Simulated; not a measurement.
# AlGa2: properties of a relaxed candidate, part 3 of 3

Aim: for this structure of AlGa2, see whether it has a gap, which orbitals make up the states near it and how charge is shared, tighten the relaxation and test it by its phonons.

DFT PBE, scalar-relativistic, plane waves, PAW. Earlier steps stand in the parts before.

## Step 4: Changing settings: dispersion d3bjatm, lower_state_search full

Contents of input.yaml:

```yaml
crystal:
  lattice:
    - [0.0, 3.1185466685, 3.1185466685]
    - [3.1185466685, 0.0, 3.1185466685]
    - [3.1185466685, 3.1185466685, 0.0]
  atoms:
    - { symbol: Al, position: [0.0, 0.0, 0.0] }
    - { symbol: Ga, position: [0.25, 0.25, 0.25] }
    - { symbol: Ga, position: [0.75, 0.75, 0.75] }
basis:
  ecutwfc: 420
kpoints:
  mp_grid: { grid: [14, 14, 14] }
hamiltonian:
  xc: pbe
  dispersion: d3bjatm
scf:
  occupations: { method: fermi_dirac, width: 0.15 }
  lower_state_search: full
output:
  forces: true
  eigenvalues: true
  stress: true
relax:
  adjacent_minimum: "off"
  f_tol: 0.001
  max_steps: 60
  cell: { stress_tol: 0.01 }
```

Run with:

```sh
dft run input.yaml --threads 1 --pin off --max-ram 2560MiB --backend cpu --events-out ev --progress --plain --runs-dir out
```

Output, cut to the lines that bear on the results:

```text
Warning: RAYON_NUM_THREADS=1 ignored (pool sized by the plan → 1); use --threads N
the run goes by scf.lower_state_search full: where its kind and settings allow, a search for a lower-energy state can add stability tests and further SCF calculations, which can take many times as long as the SCF (see the manual's entry of the key); standard usually adds fewer, off none
[...]
Pseudopotentials: kind: paw
[...]
  cell:  # Å, volume = 58.3467 Å³
    - [-1.6814727708555446e-33, 3.0784264628288147, 3.0784264628288147]
    - [3.0784264628288147, -2.445778575789883e-33, 3.0784264628288147]
    - [3.0784264628288147, 3.0784264628288147, -1.2738430082238975e-33]
  atoms:
    - { symbol: Al, position: [-6.004199846668008e-35, 1.30376689566584e-34, 1.012135316405608e-34] }
    - { symbol: Ga, position: [0.25, 0.25, 0.25] }
    - { symbol: Ga, position: [0.7500000000000001, 0.7500000000000001, 0.7500000000000001] }
```

It took 35 s on 1 thread of AMD EPYC 7R43 (Zen 3), shared host; peak memory 0.47 GiB.

```csv
run,ending,energy change,pressure (GPa),gap (eV),force (eV/Å),cycles,time
step 3,converged,0,0.0,0.00,0.00,26,40 s
variant,converged,-273.0 meV/atom (offset of the dispersion model),0.0,0.00,0.00,24,35 s
```

Changing the dispersion term and search for lower states moves the energy by -273.0 meV/atom, and the final volume goes from 60.86 to 58.35 Å³. Cost: 24 SCF cycles against 26.

## Step 5: Force constants and dispersion

Contents of input.yaml:

```yaml
crystal:
  lattice:
    - [0.0, 3.1219483149, 3.1219483149]
    - [3.1219483149, 0.0, 3.1219483149]
    - [3.1219483149, 3.1219483149, 0.0]
  atoms:
    - { symbol: Al, position: [0.0, 0.0, 0.0] }
    - { symbol: Ga, position: [0.25, 0.25, 0.25] }
    - { symbol: Ga, position: [0.75, 0.75, 0.75] }
basis:
  ecutwfc: 420
kpoints:
  mp_grid: { grid: [14, 14, 14] }
hamiltonian:
  xc: pbe
scf:
  occupations: { method: fermi_dirac, width: 0.15 }
output:
  eigenvalues: true
phonons:
  method: dfpt
  eigenvectors: true
  qmesh: [2, 2, 2]
  temperatures: { t_max: 1000, t_step: 100 }
  qpath:
    path:
      - [[0.0, 0.0, 0.0], [0.5, 0.0, 0.5], [0.625, 0.25, 0.625]]
      - [[0.375, 0.375, 0.75], [0.0, 0.0, 0.0], [0.5, 0.5, 0.5], [0.5, 0.25, 0.75], [0.5, 0.0, 0.5]]
    npoints: 8
```

Run with:

```sh
dft run input.yaml --threads 1 --pin off --max-ram 2560MiB --backend cpu --events-out ev --progress --plain --runs-dir out
```

Output:

```text
Warning: RAYON_NUM_THREADS=1 ignored (pool sized by the plan → 1); use --threads N
[... 9 set-up lines as earlier in the session ...]
Crystal: 3 atoms, lattice volume = 60.857 Å³
Basis set: ecut = 420 eV, 1243 PW (Γ), exchange–correlation on 60×60×60 points (8 copies of the dense FFT grid, shifted against one another)
Bands: 19, of which v1, the nominal top of the filled ones, is band 15 counted from 1 (14 counted from 0)
[... 1 set-up line as earlier in the session ...]
k-points: 104 of 2744
[... 8 set-up lines as earlier in the session ...]
SCF iter   1: F=—  HF=-8103.430546 eV  |F-HF|=—  |Δ(HF+E_count)|=         —  Δρ=1.09e-3  dr2=5.37e-4  ethr=1.77e-3  ⟨swp⟩=5.1  Hψ=9137  notcnv=0
preconditioner: auto → LDOS  [metal: Δε(μ)=0.064 eV  Ē_g=14.920 eV  σ=0.150 eV  W_gap=0.11  n_scr=14 (ndim 8)  ℏωp=25.6 eV  f_vac=0.020  D(μ)=1.12/eV (n_scr^D=8)  β→1.0]
SCF iter   2: F=—  HF=-8103.431034 eV  |F-HF|=—  |Δ(HF+E_count)|=   4.88e-4  Δρ=1.63e-3  dr2=9.19e-4  ethr=1.85e-6  ⟨swp⟩=2.0  Hψ=4389  notcnv=0
SCF iter   3: F=—  HF=-8103.430267 eV  |F-HF|=—  |Δ(HF+E_count)|=   7.67e-4  Δρ=1.64e-4  dr2=1.62e-5  ethr=1.85e-6  ⟨swp⟩=2.0  Hψ=3505  notcnv=0
SCF iter   4: F=—  HF=-8103.430282 eV  |F-HF|=—  |Δ(HF+E_count)|=   1.53e-5  Δρ=4.71e-5  dr2=9.62e-7  ethr=5.59e-8  ⟨swp⟩=2.0  Hψ=2506  notcnv=0
SCF iter   5: F=—  HF=-8103.430282 eV  |F-HF|=—  |Δ(HF+E_count)|=   4.40e-7  Δρ=2.83e-5  dr2=2.43e-7  ethr=3.32e-9  ⟨swp⟩=2.0  Hψ=2427  notcnv=0
SCF iter   6: F=—  HF=-8103.430282 eV  |F-HF|=—  |Δ(HF+E_count)|=   1.24e-7  Δρ=1.87e-6  dr2=1.23e-9  ethr=8.40e-10  ⟨swp⟩=2.0  Hψ=3489  notcnv=0
SCF iter   7: F=—  HF=-8103.430282 eV  |F-HF|=—  |Δ(HF+E_count)|=  7.87e-10  Δρ=1.97e-7  dr2=1.67e-11  ethr=4.25e-12  ⟨swp⟩=2.0  Hψ=3518  notcnv=0
SCF iter   8: F=-8103.430282 eV  HF=-8103.430282 eV  |F-HF|=9.09e-13  |Δ(HF+E_count)|=  2.00e-11  Δρ=1.74e-8  dr2=9.68e-14  ethr=1.00e-12  ⟨swp⟩=5.0  Hψ=8550  notcnv=0
SCF 1 converged in 8 iterations: F = -8103.430282 eV  dr2 = 9.68e-14
phonons: the bands overlap, so this run is a metal and interpolates without the dipole-dipole term. If the crystal is really an insulator or semiconductor, its LO-TO splitting is missing
NSCF: frozen V_eff on 104 k-points
NSCF: frozen V_eff on 244 k-points
DFPT response loops at q = (0, 0, 0) (fractional): preconditioner auto → Kerker (q_TF=auto, 2.411 Å⁻¹) (partly filled bands, converged f_vac=0.014); β = 1.00, the filter's whole step (`scf.mixing.beta` (0.50) is not read by the response loops under this deck's `scf.mixing.preconditioner`; to damp them name `kerker` or `kerker_dos`, under which they read `scf.mixing.beta`, and type it under 1.00, their step now; both keys bind the ground state too); Broyden in place of MSR1
NSCF: frozen V_eff on 1488 k-points
DFPT response loops at q = (0, 0, -0.5) (fractional): mixed as the last ones told, above
phonons.qmesh, q = [0.0000, 0.0000, -0.5000]: its response loops start from zero, take more passes and end by a threshold: the memory limit or budget leaves too little room for the subspace of the ground state's own states beside the solves, or none could be made (phonons.method)
```

Run time: 4.5 min. Hardware: 1 thread of AMD EPYC 7R43 (Zen 3), shared host.

It was stopped at the time limit.

## Step 6: Phonons at the zone centre

input.yaml: that of step 5 with these lines changed.

```diff
@@ -22,8 +22 @@
   eigenvectors: true
-  qmesh: [2, 2, 2]
-  temperatures: { t_max: 1000, t_step: 100 }
-  qpath:
-    path:
-      - [[0.0, 0.0, 0.0], [0.5, 0.0, 0.5], [0.625, 0.25, 0.625]]
-      - [[0.375, 0.375, 0.75], [0.0, 0.0, 0.0], [0.5, 0.5, 0.5], [0.5, 0.25, 0.75], [0.5, 0.0, 0.5]]
-    npoints: 8
```

Run with:

```sh
dft run input.yaml --threads 1 --pin off --max-ram 2560MiB --backend cpu --events-out ev --progress --plain --runs-dir out
```

Output:

```text
Warning: RAYON_NUM_THREADS=1 ignored (pool sized by the plan → 1); use --threads N
zone centre: on kpoints.mp_grid the ground state, and the responses unless they are solved on pairs of k-points, stand on 244 of the mesh's 2744 k-points, reduced under 8 symmetry operations, with k and −k counted as one. Each operation leaves every solved displacement unchanged or reverses it
[... 9 set-up lines as earlier in the session ...]
Crystal: 3 atoms, lattice volume = 60.857 Å³
Basis set: ecut = 420 eV, 1243 PW (Γ), exchange–correlation on 60×60×60 points (8 copies of the dense FFT grid, shifted against one another)
Bands: 19, of which v1, the nominal top of the filled ones, is band 15 counted from 1 (14 counted from 0)
[... 1 set-up line as earlier in the session ...]
k-points: 244 of 2744 (irreducible under 8 space group operations, time reversal used)
[... 8 set-up lines as earlier in the session ...]
SCF iter   1: F=—  HF=-8103.430540 eV  |F-HF|=—  |Δ(HF+E_count)|=         —  Δρ=1.09e-3  dr2=5.36e-4  ethr=1.77e-3  ⟨swp⟩=5.1  Hψ=21497  notcnv=0
preconditioner: auto → LDOS  [metal: Δε(μ)=0.064 eV  Ē_g=14.920 eV  σ=0.150 eV  W_gap=0.11  n_scr=14 (ndim 8)  ℏωp=25.6 eV  f_vac=0.020  D(μ)=1.12/eV (n_scr^D=8)  β→1.0]
SCF iter   2: F=—  HF=-8103.431028 eV  |F-HF|=—  |Δ(HF+E_count)|=   4.88e-4  Δρ=1.62e-3  dr2=9.14e-4  ethr=1.85e-6  ⟨swp⟩=2.0  Hψ=10286  notcnv=0
SCF iter   3: F=—  HF=-8103.430266 eV  |F-HF|=—  |Δ(HF+E_count)|=   7.62e-4  Δρ=1.63e-4  dr2=1.61e-5  ethr=1.85e-6  ⟨swp⟩=2.0  Hψ=8206  notcnv=0
SCF iter   4: F=—  HF=-8103.430281 eV  |F-HF|=—  |Δ(HF+E_count)|=   1.49e-5  Δρ=4.73e-5  dr2=9.65e-7  ethr=5.54e-8  ⟨swp⟩=2.0  Hψ=5877  notcnv=0
SCF iter   5: F=—  HF=-8103.430282 eV  |F-HF|=—  |Δ(HF+E_count)|=   1.10e-6  Δρ=2.82e-5  dr2=2.42e-7  ethr=3.33e-9  ⟨swp⟩=2.0  Hψ=5703  notcnv=0
SCF iter   6: F=—  HF=-8103.430282 eV  |F-HF|=—  |Δ(HF+E_count)|=   1.24e-7  Δρ=1.86e-6  dr2=1.22e-9  ethr=8.34e-10  ⟨swp⟩=2.0  Hψ=8189  notcnv=0
SCF iter   7: F=—  HF=-8103.430282 eV  |F-HF|=—  |Δ(HF+E_count)|=  7.84e-10  Δρ=1.97e-7  dr2=1.67e-11  ethr=4.22e-12  ⟨swp⟩=2.0  Hψ=8254  notcnv=0
SCF iter   8: F=-8103.430282 eV  HF=-8103.430282 eV  |F-HF|=0.00e0  |Δ(HF+E_count)|=  2.00e-11  Δρ=1.71e-8  dr2=9.31e-14  ethr=1.00e-12  ⟨swp⟩=5.0  Hψ=20060  notcnv=0
SCF 1 converged in 8 iterations: F = -8103.430282 eV  dr2 = 9.31e-14
DFPT response loops at Γ: preconditioner auto → Kerker (q_TF=auto, 2.411 Å⁻¹) (partly filled bands, converged f_vac=0.014); β = 1.00, the filter's whole step (`scf.mixing.beta` (0.50) is not read by the response loops under this deck's `scf.mixing.preconditioner`; to damp them name `kerker` or `kerker_dos`, under which they read `scf.mixing.beta`, and type it under 1.00, their step now; both keys bind the ground state too); Broyden in place of MSR1
Step cancelled. What follows is not a result of the run: it is the report of the last solve that finished, which converged after 8 SCF iterations.
Free energy (F): -8103.430282 eV
Harris-Foulkes:  -8103.430282 eV  (|F-HF|=0.00e0)
Internal energy: -8103.345801 eV  (E = F + TS)
E sigma→0 (E₀):  -8103.388041 eV
Entropy (-TS):   -0.084481 eV (-28.160 meV/atom)
Fermi energy:    7.642591 eV
--- Per-component energies (eV) ---
  E_band       = -112.405795
  E_kinetic    = 251.501661
  E_local      = -4120.322499  (includes V_loc(G=0)·N_el)
  E_nonlocal   = 854.734789
  E_hartree    = 1930.644262
  E_xc         = -177.778032
  E_vxc        = -144.341180  (∫ρ·V_xc dr)
  E_paw        = -4438.633329  (= ΣΔE_a)
  E_vpaw       = -815.266903  (= ΣTr[D̂ρ^β])
  E_aug_tail   = -0.000210  (compensation charges beyond the density's cutoff)
  E_ewald      = -2403.492442
  E_smearing   = -0.084481  (= −TS)
  E_closure    = 0.000000  (closes the sum)
  Σ components = -8103.430282   (vs F -8103.430282, Δ=0.00e0)
--- Band table (eV; the first three rows and the last of 244) ---
  k-point 0: bands = ["-7.2402", "-7.2402", "-7.2036", "-7.2036", "-7.2036", "-7.0648", "-7.0648", "-7.0648", "-6.9832", "-6.9832", "-2.8027", "6.8511", "7.8787", "7.8787", "7.8787", "9.1455", "9.1455", "9.1455", "11.0708"]
  k-point 1: bands = ["-7.2372", "-7.2372", "-7.2024", "-7.2014", "-7.2014", "-7.0662", "-7.0661", "-7.0661", "-6.9865", "-6.9865", "-2.7453", "6.2379", "7.7806", "7.7806", "7.9409", "9.2541", "9.2541", "9.3595", "11.5227"]
  k-point 2: bands = ["-7.2284", "-7.2284", "-7.1986", "-7.1952", "-7.1952", "-7.0707", "-7.0702", "-7.0702", "-6.9965", "-6.9965", "-2.5733", "5.1510", "7.5813", "7.5813", "7.7687", "9.4284", "9.4284", "9.8287", "12.5010"]
  k-point 243: bands = ["-7.1963", "-7.1899", "-7.1765", "-7.1595", "-7.1201", "-7.1182", "-7.0940", "-7.0793", "-7.0661", "-7.0395", "1.0965", "1.6151", "1.8589", "4.0616", "8.2707", "9.8372", "10.9531", "12.4016", "14.4318"]
End of that report.
Error: SIGTERM received: cancelled by the caller after 1 completed zone-centre DFPT responses
```

Run time: 85 s. Hardware: 1 thread of AMD EPYC 7R43 (Zen 3), shared host.

It was stopped at the time limit.

## Step 7: What came out

The summary covers parts 1 to 3.

| quantity | value |
| --- | --- |
| gap | none (metal) |
| states at the Fermi level | 1.19 per eV per cell |
| Bader charges | Al +0.78, Ga -0.39 e |

**Reading.** There is no gap at this level. Of the projected weight within 0.25 eV of the Fermi level, the largest part is Ga 4p (55 %) and Ga 4s (22 %). Bader charges reach 0.8 e, so charge transfer in this metal is moderate.
